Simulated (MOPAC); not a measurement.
# One shape, several levels: C2H8AlBFN (SMILES CB[CH2][Al]([NH2])[F])

We compute a comparison of 4 runs (AM1, PM6, PM6-D3H4, PM7) of C2H8AlBFN. 

The results are computed with MOPAC 23.2.5.

7 further runs of the same task are left out: 1 that didn't finish, 6 set aside as unsound or not needed.

### Step 1. The molecule

The species is C2H8AlBFN (14 atoms), meant as a singlet with charge 0. As SMILES, `CB[CH2][Al]([NH2])[F]`. The shape comes from a force field and isn't a relaxed structure. This is one conformer, not always the lowest.

Bond lengths: C1–B2 1.525 Å, B2–C3 1.587 Å, C3–Al4 1.990 Å, Al4–N5 1.859 Å, Al4–F6 1.854 Å, C1–H7 1.101 Å, C1–H8 1.150 Å, C1–H9 1.187 Å, B2–H10 1.197 Å, C3–H11 1.147 Å, C3–H12 1.079 Å, N5–H13 1.039 Å, N5–H14 1.033 Å. Some angles: C1–B2–C3 119.9°, B2–C3–Al4 110.3°, C3–Al4–N5 124.2°, C3–Al4–F6 115.9°, N5–Al4–F6 119.7°, C1–B2–H10 119.8°, C3–B2–H10 120.3°, B2–C1–H7 113.2°, B2–C1–H8 111.6°, B2–C1–H9 109.9°.

### Step 2. Energy and forces at AM1 (run 1)

The input, calc.mop:

```
AM1 DISP GRADIENTS BONDS 1SCF AUX(PRECISION=6) THREADS=1
gradient of C2H8AlBFN

C -1.011200 1 1.681500 1 0.237200 1
B 0.097600 1 0.897100 1 0.930100 1
C -0.050100 1 -0.669800 1 1.133400 1
Al 0.160500 1 -1.616000 1 -0.604700 1
N 1.619500 1 -1.406400 1 -1.738100 1
F -1.276300 1 -2.658200 1 -1.139200 1
H -1.865900 1 1.054600 1 -0.059400 1
H -0.619500 1 2.238600 1 -0.689100 1
H -1.436400 1 2.514000 1 0.968900 1
H 1.058000 1 1.472300 1 1.353400 1
H 0.815600 1 -1.016500 1 1.801500 1
H -0.955700 1 -0.901500 1 1.671400 1
H 2.193700 1 -0.687600 1 -1.255800 1
H 1.257200 1 -0.931400 1 -2.580800 1
```

Command:

```
$ mopac calc.mop
```

calc.out:

```text
MOPAC v23.2.5
AM1 CALCULATION RESULTS
[...]
           Empirical Formula: C2 H8 N B Al F  =    14 atoms
      MOLECULAR POINT GROUP   :   C1
[...]
     SCF FIELD WAS ACHIEVED
[...]
                              SUM =        -65.52008 KCAL/MOL = FINAL HEAT OF FORMATION
          TOTAL ENERGY            =      -1178.42728 EV
          ELECTRONIC ENERGY       =      -3569.58030 EV
          CORE-CORE REPULSION     =       2391.15302 EV
          COSMO AREA              =        151.34 SQUARE ANGSTROMS
          COSMO VOLUME            =        146.08 CUBIC ANGSTROMS
          GRADIENT NORM           =        293.44649          =       78.42687 PER ATOM
          IONIZATION POTENTIAL    =         10.194854 EV
          HOMO LUMO ENERGIES (EV) =        -10.195 -0.642
          NO. OF FILLED LEVELS    =         17
          MOLECULAR WEIGHT        =        102.8818         POINT GROUP:  C1
[...]
 DIPOLE           X         Y         Z       TOTAL
 POINT-CHG.     1.590     2.230     0.750     2.840
 HYBRID        -0.784     0.336    -0.041     0.854
 SUM            0.806     2.565     0.710     2.781
[...]
 * JOB ENDED NORMALLY *
[...]
```

It took 0.04 s on 1 thread of Arm Neoverse N1, shared host.

### Step 3. Energy and forces at PM6 (run 2)

The input, calc.mop:

```
PM6 1SCF BONDS GRADIENTS DISP AUX(PRECISION=6) THREADS=1
C2H8AlBFN, PM6

C     -1.011200 1     1.681500 1     0.237200 1
B      0.097600 1     0.897100 1     0.930100 1
C     -0.050100 1    -0.669800 1     1.133400 1
Al     0.160500 1    -1.616000 1    -0.604700 1
N      1.619500 1    -1.406400 1    -1.738100 1
F     -1.276300 1    -2.658200 1    -1.139200 1
H     -1.865900 1     1.054600 1    -0.059400 1
H     -0.619500 1     2.238600 1    -0.689100 1
H     -1.436400 1     2.514000 1     0.968900 1
H      1.058000 1     1.472300 1     1.353400 1
H      0.815600 1    -1.016500 1     1.801500 1
H     -0.955700 1    -0.901500 1     1.671400 1
H      2.193700 1    -0.687600 1    -1.255800 1
H      1.257200 1    -0.931400 1    -2.580800 1
```

Command:

```
$ mopac calc.mop
```

calc.out:

```text
MOPAC v23.2.5
PM6 CALCULATION RESULTS
[...]
           Empirical Formula: C2 H8 N B Al F  =    14 atoms
      MOLECULAR POINT GROUP   :   C1
[...]
     SCF FIELD WAS ACHIEVED
[...]
                              SUM =        -85.15288 KCAL/MOL = FINAL HEAT OF FORMATION
          TOTAL ENERGY            =      -1112.72579 EV
          ELECTRONIC ENERGY       =      -3484.92700 EV
          CORE-CORE REPULSION     =       2372.20121 EV
          COSMO AREA              =        151.34 SQUARE ANGSTROMS
          COSMO VOLUME            =        146.08 CUBIC ANGSTROMS
          GRADIENT NORM           =        196.73215          =       52.57888 PER ATOM
          IONIZATION POTENTIAL    =         10.191809 EV
          HOMO LUMO ENERGIES (EV) =        -10.192  0.228
          NO. OF FILLED LEVELS    =         17
          MOLECULAR WEIGHT        =        102.8818         POINT GROUP:  C1
[...]
 DIPOLE           X         Y         Z       TOTAL
 POINT-CHG.     2.431     3.442     1.411     4.444
 HYBRID        -1.056     0.471    -0.012     1.156
 SUM            1.375     3.912     1.399     4.377
[...]
 * JOB ENDED NORMALLY *
[...]
```

It took 0.04 s on 1 thread of Arm Neoverse N1, shared host.

Run 3 isn't shown in full; the table further down has it.

### Step 4. Energy and gradient at PM7 (run 4)

The input, job.mop:

```
PM7 1SCF DISP GRADIENTS BONDS AUX(PRECISION=9) THREADS=1
C2H8AlBFN, PM7

C -1.011200 1 1.681500 1 0.237200 1
B 0.097600 1 0.897100 1 0.930100 1
C -0.050100 1 -0.669800 1 1.133400 1
Al 0.160500 1 -1.616000 1 -0.604700 1
N 1.619500 1 -1.406400 1 -1.738100 1
F -1.276300 1 -2.658200 1 -1.139200 1
H -1.865900 1 1.054600 1 -0.059400 1
H -0.619500 1 2.238600 1 -0.689100 1
H -1.436400 1 2.514000 1 0.968900 1
H 1.058000 1 1.472300 1 1.353400 1
H 0.815600 1 -1.016500 1 1.801500 1
H -0.955700 1 -0.901500 1 1.671400 1
H 2.193700 1 -0.687600 1 -1.255800 1
H 1.257200 1 -0.931400 1 -2.580800 1
```

Command:

```
$ mopac job.mop
```

job.out:

```text
MOPAC v23.2.5
PM7 CALCULATION RESULTS
[...]
           Empirical Formula: C2 H8 N B Al F  =    14 atoms
      MOLECULAR POINT GROUP   :   C1
[...]
     SCF FIELD WAS ACHIEVED
[...]
                              SUM =        -85.81130 KCAL/MOL = FINAL HEAT OF FORMATION
          TOTAL ENERGY            =      -1128.89671 EV
          ELECTRONIC ENERGY       =      -3527.60003 EV
          CORE-CORE REPULSION     =       2398.70332 EV
          COSMO AREA              =        151.34 SQUARE ANGSTROMS
          COSMO VOLUME            =        146.08 CUBIC ANGSTROMS
          GRADIENT NORM           =        246.17908          =       65.79412 PER ATOM
          IONIZATION POTENTIAL    =         10.675064 EV
          HOMO LUMO ENERGIES (EV) =        -10.675 -0.503
          NO. OF FILLED LEVELS    =         17
          MOLECULAR WEIGHT        =        102.8818         POINT GROUP:  C1
[...]
 DIPOLE           X         Y         Z       TOTAL
 POINT-CHG.     3.000     3.724     0.662     4.828
 HYBRID        -1.336    -0.001     0.408     1.396
 SUM            1.664     3.724     1.070     4.217
[...]
 * JOB ENDED NORMALLY *
[...]
```

Wall time 0.06 s (1 thread of Arm Neoverse N1, shared host).

### Step 5. Overview of the runs

```
run     level  heat of formation (kcal/mol)  dipole moment (D)  HOMO energy (eV)  LUMO energy (eV)  wall time
  1       AM1                        -65.52               2.78            -10.20             -0.64     0.04 s
  2       PM6                        -85.15               4.38            -10.19              0.23     0.04 s
  3  PM6-D3H4                        -77.26               4.38            -10.19              0.23     0.06 s
  4       PM7                        -85.81               4.22            -10.68             -0.50     0.06 s
```

### Step 6. Results

| quantity | value |
| --- | --- |
| run 4: total energy | -41.48619 Eh |
| run 4: dipole moment | 4.22 D |
| run 4: HOMO energy | -10.68 eV |
| run 4: LUMO energy | -0.50 eV |
| run 4: HOMO–LUMO gap | 10.17 eV |
| run 4: dispersion energy | -4.79 kJ/mol |
| run 4: heat of formation at this unrelaxed shape | -85.8 kcal/mol |
| run 4: largest force on an atom | 5.665 eV/Å |

The dipole moment (its size) runs from 2.78 D (AM1) to 4.38 D (PM6). The HOMO–LUMO gap runs from 9.55 eV (AM1) to 10.42 eV (PM6). Force-field and semi-empirical energies have zeros of their own, so their totals don't compare. All runs together took 0.2 s, the longest 0.06 s.
